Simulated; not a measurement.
Born–Oppenheimer molecular dynamics of a periodic cell of 27 atoms, Na$_{7}$Te$_{4}$O$_{16}$ (host Na2TeO4, host structure Pbcn, one Na atom removed). It starts from an unrelaxed structure (largest force component 1.36 eV/Å).

Level of theory: DFT PBE, scalar-relativistic, plane waves, PAW. Settings: accuracy low, cutoff 420 eV, k mesh 2x1x2, fermi-dirac smearing 0.05 eV, no spin polarisation.

| Property | Result |
| --- | --- |
| ensemble | NPT, Langevin |
| time step | 1 fs |
| steps asked | 170 |
| set temperature | 1500 K |
| friction | 0.05 /fs |
| pressure | 20 GPa |
| seed | 118117 |

Frames 1 fs apart, positions in Å, forces in eV/Å.

Velocities at 80.0 fs (Å/ps):

```
Na -9.46 -1.10 -2.54
Na 0.55 2.35 -0.99
Na -3.56 3.14 14.29
Na 0.46 -4.10 -6.17
Na 3.49 6.07 -0.51
Na 3.25 -7.26 -5.10
Na -4.24 -1.24 4.96
Te 2.69 3.97 0.72
Te 2.05 -0.79 3.67
Te -2.20 -0.21 0.05
Te 5.65 2.10 -6.62
O 20.88 -5.64 8.67
O -8.02 1.97 -17.74
O -14.10 8.94 11.57
O 16.74 11.82 -1.42
O 10.23 -15.52 8.87
O -1.82 -7.36 7.20
O 19.55 9.39 0.89
O -1.27 9.35 -9.67
O 6.98 -11.78 -15.29
O 3.54 17.71 0.22
O 3.62 -7.55 -0.12
O -0.10 9.22 10.59
O 8.80 -9.85 -11.96
O 12.68 -9.70 -14.43
O -6.07 -8.31 -13.14
O 2.92 -4.54 7.24
```

```xyz
27
Lattice="5.1604 0.0000 0.0000 0.0000 11.6920 0.0000 0.0000 0.0000 5.1142" Properties=species:S:1:pos:R:3:forces:R:3 time_fs=80.0 energy_less_start_eV=8.288 T=1647
Na -0.062 7.632 3.899 -1.07 0.47 0.68
Na 2.684 9.802 1.527 -0.70 2.09 -1.13
Na 0.252 4.184 2.177 -1.12 0.86 -1.76
Na 2.723 1.577 4.008 -1.69 0.47 -0.32
Na -0.037 2.379 4.057 2.08 1.74 -0.93
Na 2.870 3.371 1.407 -1.94 0.93 -0.40
Na 0.145 8.772 1.450 0.02 0.42 -1.16
Te 0.256 10.729 3.778 -0.89 -0.03 2.93
Te 2.347 6.825 1.221 2.06 -3.41 5.74
Te -0.001 1.022 1.350 1.36 -3.73 -0.46
Te 2.688 5.004 3.966 -0.90 1.35 0.01
O 1.783 7.952 0.049 -2.73 3.54 -1.83
O 1.250 9.303 3.184 0.26 0.93 -0.57
O 4.281 9.615 4.747 -0.77 0.13 -0.49
O 3.482 8.140 2.152 -0.79 -3.38 0.10
O 3.834 3.754 4.727 -0.02 0.92 -0.59
O 4.062 2.155 2.273 0.80 -0.93 0.18
O 1.160 2.276 0.713 0.53 -0.03 0.42
O 1.661 3.605 3.441 0.34 -1.46 -0.86
O 1.331 5.235 0.283 1.53 0.98 0.82
O 1.143 0.475 2.932 1.62 1.64 -0.39
O 4.351 0.746 4.755 -0.53 -2.35 1.28
O 3.517 5.424 2.173 -0.54 -0.63 1.78
O 1.004 6.297 2.881 3.59 -0.75 -2.20
O 1.180 11.097 0.418 -0.01 0.64 -0.61
O 4.287 11.114 2.155 -0.60 -0.37 0.73
O 3.723 6.320 5.029 0.11 -0.03 -0.95
27
Lattice="5.1633 0.0000 0.0000 0.0000 11.7074 0.0000 0.0000 0.0000 5.1146" Properties=species:S:1:pos:R:3:forces:R:3 time_fs=81.0 energy_less_start_eV=8.228 T=1605
Na -0.072 7.641 3.898 -0.91 0.41 0.63
Na 2.685 9.818 1.524 -0.73 2.01 -1.12
Na 0.249 4.192 2.190 -1.20 0.87 -1.88
Na 2.724 1.576 4.003 -1.58 0.48 -0.24
Na -0.031 2.390 4.057 2.10 1.49 -0.86
Na 2.875 3.367 1.403 -1.90 1.01 -0.31
Na 0.142 8.783 1.455 0.12 0.43 -1.33
Te 0.258 10.748 3.779 -0.98 -0.22 2.82
Te 2.350 6.834 1.226 2.21 -3.64 5.95
Te -0.003 1.024 1.350 1.72 -3.39 -0.54
Te 2.695 5.012 3.960 -0.74 0.92 0.44
O 1.806 7.958 0.055 -3.00 3.87 -2.24
O 1.240 9.317 3.166 0.23 1.00 -0.35
O 4.267 9.636 4.758 -0.48 0.24 -0.71
O 3.500 8.161 2.149 -1.02 -3.51 0.13
O 3.846 3.744 4.736 -0.38 1.35 -0.84
O 4.063 2.151 2.279 0.81 -0.89 0.12
O 1.180 2.286 0.714 0.00 -0.49 0.51
O 1.661 3.617 3.433 0.59 -1.47 -0.76
O 1.340 5.232 0.270 1.49 1.12 0.94
O 1.145 0.495 2.933 1.32 1.28 -0.39
O 4.358 0.738 4.757 -0.55 -2.08 1.13
O 3.520 5.440 2.185 -0.39 -0.71 1.65
O 1.013 6.295 2.870 3.46 -0.51 -2.07
O 1.192 11.103 0.404 -0.05 0.69 -0.56
O 4.284 11.122 2.141 -0.29 -0.17 0.89
O 3.728 6.325 5.038 0.15 -0.12 -1.00
27
Lattice="5.1646 0.0000 0.0000 0.0000 11.7256 0.0000 0.0000 0.0000 5.1147" Properties=species:S:1:pos:R:3:forces:R:3 time_fs=82.0 energy_less_start_eV=8.169 T=1721
Na -0.079 7.651 3.896 -0.79 0.38 0.59
Na 2.683 9.835 1.517 -0.71 1.89 -1.08
Na 0.247 4.204 2.203 -1.28 0.88 -1.98
Na 2.723 1.577 3.998 -1.43 0.46 -0.15
Na -0.023 2.404 4.053 2.05 1.18 -0.72
Na 2.877 3.364 1.401 -1.83 1.07 -0.22
Na 0.143 8.794 1.457 0.19 0.45 -1.50
Te 0.259 10.770 3.780 -1.13 -0.38 2.72
Te 2.352 6.843 1.231 2.32 -3.71 5.97
Te -0.003 1.026 1.350 1.96 -3.22 -0.52
Te 2.700 5.022 3.954 -0.62 0.48 0.81
O 1.830 7.970 0.056 -3.15 4.02 -2.48
O 1.226 9.336 3.148 0.28 1.03 -0.14
O 4.249 9.660 4.769 -0.19 0.34 -0.91
O 3.517 8.179 2.144 -1.26 -3.57 0.17
O 3.853 3.735 4.745 -0.64 1.69 -1.05
O 4.062 2.145 2.287 0.79 -0.81 0.04
O 1.198 2.293 0.717 -0.43 -0.81 0.53
O 1.659 3.626 3.424 0.86 -1.38 -0.65
O 1.351 5.230 0.259 1.39 1.24 1.06
O 1.145 0.514 2.932 1.11 0.99 -0.36
O 4.364 0.726 4.763 -0.61 -1.69 0.87
O 3.522 5.457 2.199 -0.27 -0.77 1.49
O 1.020 6.297 2.857 3.34 -0.31 -1.96
O 1.202 11.114 0.392 -0.07 0.70 -0.53
O 4.280 11.131 2.129 -0.02 0.04 1.02
O 3.734 6.330 5.047 0.16 -0.19 -1.02
27
Lattice="5.1639 0.0000 0.0000 0.0000 11.7447 0.0000 0.0000 0.0000 5.1137" Properties=species:S:1:pos:R:3:forces:R:3 time_fs=83.0 energy_less_start_eV=8.134 T=1469
Na -0.085 7.662 3.895 -0.69 0.35 0.55
Na 2.679 9.854 1.508 -0.69 1.74 -1.01
Na 0.246 4.219 2.214 -1.38 0.90 -2.09
Na 2.720 1.578 3.991 -1.28 0.42 -0.04
Na -0.014 2.418 4.045 1.98 0.88 -0.52
Na 2.877 3.361 1.402 -1.73 1.10 -0.14
Na 0.143 8.807 1.457 0.29 0.49 -1.63
Te 0.260 10.792 3.782 -1.27 -0.52 2.59
Te 2.352 6.854 1.235 2.43 -3.70 5.86
Te -0.004 1.030 1.350 2.15 -3.15 -0.44
Te 2.703 5.032 3.948 -0.60 0.02 1.12
O 1.852 7.985 0.056 -3.22 4.03 -2.59
O 1.215 9.356 3.133 0.32 1.04 0.05
O 4.230 9.684 4.781 0.09 0.42 -1.11
O 3.535 8.196 2.137 -1.54 -3.58 0.20
O 3.855 3.728 4.753 -0.81 1.90 -1.20
O 4.060 2.135 2.299 0.72 -0.70 -0.11
O 1.213 2.299 0.720 -0.78 -1.03 0.51
O 1.656 3.632 3.414 1.18 -1.22 -0.52
O 1.361 5.230 0.249 1.28 1.35 1.17
O 1.145 0.530 2.929 0.92 0.72 -0.34
O 4.369 0.712 4.768 -0.72 -1.29 0.60
O 3.524 5.474 2.213 -0.17 -0.80 1.30
O 1.026 6.302 2.842 3.23 -0.14 -1.85
O 1.212 11.130 0.382 -0.08 0.70 -0.50
O 4.273 11.137 2.120 0.25 0.27 1.13
O 3.740 6.330 5.052 0.13 -0.20 -1.00
27
Lattice="5.1628 0.0000 0.0000 0.0000 11.7622 0.0000 0.0000 0.0000 5.1124" Properties=species:S:1:pos:R:3:forces:R:3 time_fs=84.0 energy_less_start_eV=8.116 T=1266
Na -0.091 7.673 3.895 -0.61 0.32 0.50
Na 2.674 9.871 1.496 -0.65 1.58 -0.94
Na 0.246 4.232 2.223 -1.50 0.93 -2.21
Na 2.717 1.581 3.983 -1.15 0.40 0.07
Na -0.006 2.432 4.037 1.93 0.62 -0.35
Na 2.878 3.358 1.407 -1.64 1.10 -0.10
Na 0.142 8.821 1.456 0.40 0.53 -1.72
Te 0.263 10.811 3.784 -1.38 -0.62 2.43
Te 2.351 6.865 1.239 2.49 -3.56 5.57
Te -0.006 1.032 1.350 2.35 -3.12 -0.41
Te 2.706 5.040 3.942 -0.60 -0.40 1.43
O 1.870 8.003 0.052 -3.18 3.86 -2.51
O 1.206 9.373 3.122 0.33 1.08 0.18
O 4.215 9.705 4.794 0.31 0.48 -1.30
O 3.550 8.207 2.128 -1.80 -3.55 0.25
O 3.857 3.723 4.759 -0.99 2.08 -1.31
O 4.059 2.124 2.311 0.61 -0.55 -0.23
O 1.222 2.304 0.723 -1.04 -1.20 0.50
O 1.651 3.636 3.404 1.52 -1.04 -0.36
O 1.369 5.233 0.238 1.17 1.43 1.25
O 1.148 0.545 2.928 0.69 0.45 -0.35
O 4.372 0.700 4.770 -0.81 -0.96 0.40
O 3.526 5.489 2.228 -0.05 -0.82 1.07
O 1.034 6.310 2.826 3.08 0.01 -1.73
O 1.220 11.145 0.370 -0.05 0.69 -0.42
O 4.266 11.143 2.110 0.50 0.47 1.25
O 3.747 6.329 5.056 0.06 -0.19 -0.95
27
Lattice="5.1616 0.0000 0.0000 0.0000 11.7775 0.0000 0.0000 0.0000 5.1109" Properties=species:S:1:pos:R:3:forces:R:3 time_fs=85.0 energy_less_start_eV=8.107 T=1172
Na -0.098 7.682 3.895 -0.54 0.29 0.45
Na 2.668 9.884 1.484 -0.64 1.50 -0.89
Na 0.247 4.240 2.230 -1.61 0.97 -2.33
Na 2.713 1.585 3.976 -1.02 0.37 0.19
Na 0.001 2.447 4.032 1.90 0.38 -0.21
Na 2.879 3.356 1.412 -1.55 1.09 -0.07
Na 0.139 8.835 1.454 0.49 0.55 -1.78
Te 0.265 10.829 3.785 -1.48 -0.65 2.27
Te 2.349 6.876 1.243 2.52 -3.34 5.11
Te -0.008 1.033 1.351 2.54 -3.10 -0.43
Te 2.709 5.046 3.936 -0.58 -0.73 1.78
O 1.885 8.021 0.047 -3.08 3.57 -2.32
O 1.198 9.388 3.113 0.36 1.09 0.26
O 4.204 9.724 4.805 0.46 0.51 -1.45
O 3.558 8.218 2.118 -1.97 -3.55 0.32
O 3.860 3.717 4.764 -1.15 2.23 -1.38
O 4.059 2.112 2.322 0.45 -0.38 -0.32
O 1.228 2.311 0.724 -1.23 -1.33 0.50
O 1.646 3.640 3.397 1.81 -0.90 -0.25
O 1.375 5.236 0.229 1.08 1.50 1.31
O 1.151 0.560 2.928 0.49 0.18 -0.38
O 4.376 0.689 4.772 -0.93 -0.66 0.21
O 3.527 5.502 2.243 0.06 -0.83 0.84
O 1.042 6.320 2.807 2.92 0.12 -1.62
O 1.225 11.163 0.356 0.04 0.65 -0.30
O 4.261 11.148 2.099 0.70 0.61 1.36
O 3.752 6.326 5.057 -0.04 -0.14 -0.87
27
Lattice="5.1599 0.0000 0.0000 0.0000 11.7900 0.0000 0.0000 0.0000 5.1093" Properties=species:S:1:pos:R:3:forces:R:3 time_fs=86.0 energy_less_start_eV=8.104 T=1278
Na -0.104 7.688 3.895 -0.48 0.28 0.41
Na 2.663 9.893 1.472 -0.64 1.49 -0.85
Na 0.248 4.247 2.236 -1.72 1.02 -2.44
Na 2.708 1.589 3.969 -0.88 0.33 0.32
Na 0.010 2.459 4.027 1.83 0.19 -0.06
Na 2.879 3.353 1.418 -1.46 1.05 -0.06
Na 0.135 8.851 1.451 0.58 0.56 -1.83
Te 0.267 10.843 3.787 -1.51 -0.63 2.13
Te 2.347 6.885 1.247 2.50 -3.01 4.52
Te -0.009 1.034 1.353 2.69 -3.12 -0.42
Te 2.711 5.051 3.928 -0.58 -0.99 2.21
O 1.895 8.041 0.043 -2.94 3.16 -2.04
O 1.192 9.402 3.103 0.40 1.07 0.35
O 4.198 9.739 4.812 0.55 0.52 -1.57
O 3.563 8.232 2.106 -2.08 -3.64 0.41
O 3.858 3.714 4.767 -1.21 2.28 -1.44
O 4.060 2.101 2.336 0.30 -0.23 -0.44
O 1.230 2.314 0.729 -1.34 -1.37 0.48
O 1.641 3.647 3.391 2.01 -0.84 -0.19
O 1.384 5.236 0.224 0.97 1.58 1.33
O 1.153 0.575 2.928 0.31 -0.05 -0.41
O 4.381 0.676 4.774 -1.10 -0.37 0.03
O 3.527 5.513 2.255 0.20 -0.80 0.59
O 1.048 6.332 2.783 2.75 0.19 -1.48
O 1.230 11.178 0.346 0.13 0.61 -0.21
O 4.260 11.149 2.089 0.82 0.73 1.45
O 3.756 6.318 5.057 -0.10 -0.03 -0.79
27
Lattice="5.1583 0.0000 0.0000 0.0000 11.8009 0.0000 0.0000 0.0000 5.1083" Properties=species:S:1:pos:R:3:forces:R:3 time_fs=87.0 energy_less_start_eV=8.087 T=1167
Na -0.111 7.691 3.895 -0.41 0.29 0.36
Na 2.661 9.903 1.457 -0.65 1.48 -0.82
Na 0.249 4.253 2.239 -1.79 1.04 -2.51
Na 2.704 1.594 3.964 -0.75 0.31 0.45
Na 0.022 2.471 4.023 1.74 0.05 0.07
Na 2.879 3.352 1.424 -1.39 1.01 -0.07
Na 0.131 8.867 1.447 0.68 0.57 -1.86
Te 0.268 10.855 3.788 -1.44 -0.64 2.03
Te 2.346 6.891 1.252 2.45 -2.52 3.82
Te -0.011 1.035 1.355 2.77 -3.13 -0.37
Te 2.713 5.056 3.920 -0.60 -1.17 2.76
O 1.905 8.062 0.039 -2.75 2.65 -1.67
O 1.188 9.414 3.093 0.41 1.09 0.45
O 4.195 9.752 4.819 0.61 0.51 -1.67
O 3.567 8.245 2.098 -2.18 -3.74 0.49
O 3.853 3.710 4.767 -1.21 2.29 -1.47
O 4.057 2.091 2.351 0.21 -0.13 -0.58
O 1.229 2.317 0.734 -1.37 -1.36 0.46
O 1.641 3.655 3.388 2.06 -0.84 -0.22
O 1.390 5.237 0.221 0.92 1.66 1.30
O 1.155 0.590 2.931 0.15 -0.26 -0.45
O 4.386 0.665 4.779 -1.25 -0.12 -0.14
O 3.525 5.525 2.269 0.40 -0.77 0.29
O 1.055 6.345 2.759 2.55 0.24 -1.29
O 1.238 11.191 0.339 0.17 0.59 -0.17
O 4.263 11.150 2.081 0.87 0.82 1.53
O 3.762 6.308 5.059 -0.19 0.08 -0.71
```

Of the whole run (170 fs, mean temperature of the second half 1713 K): The conserved energy stayed within 0.27 meV per atom of its start (net change -0.073 meV per atom), so the integration is sound. The mean temperature of the second half is 14 % above the set value. A run of 0.17 ps of so small a system gives no equilibrium averages. Limits of this set-up: coarse k mesh, odd electron count without spin, low accuracy level. The cell's volume went from 360 to 318 Å³.

Time of the run: 21 min on 2 threads of Arm Neoverse V1, with other jobs on the host, peak memory 1 GiB.
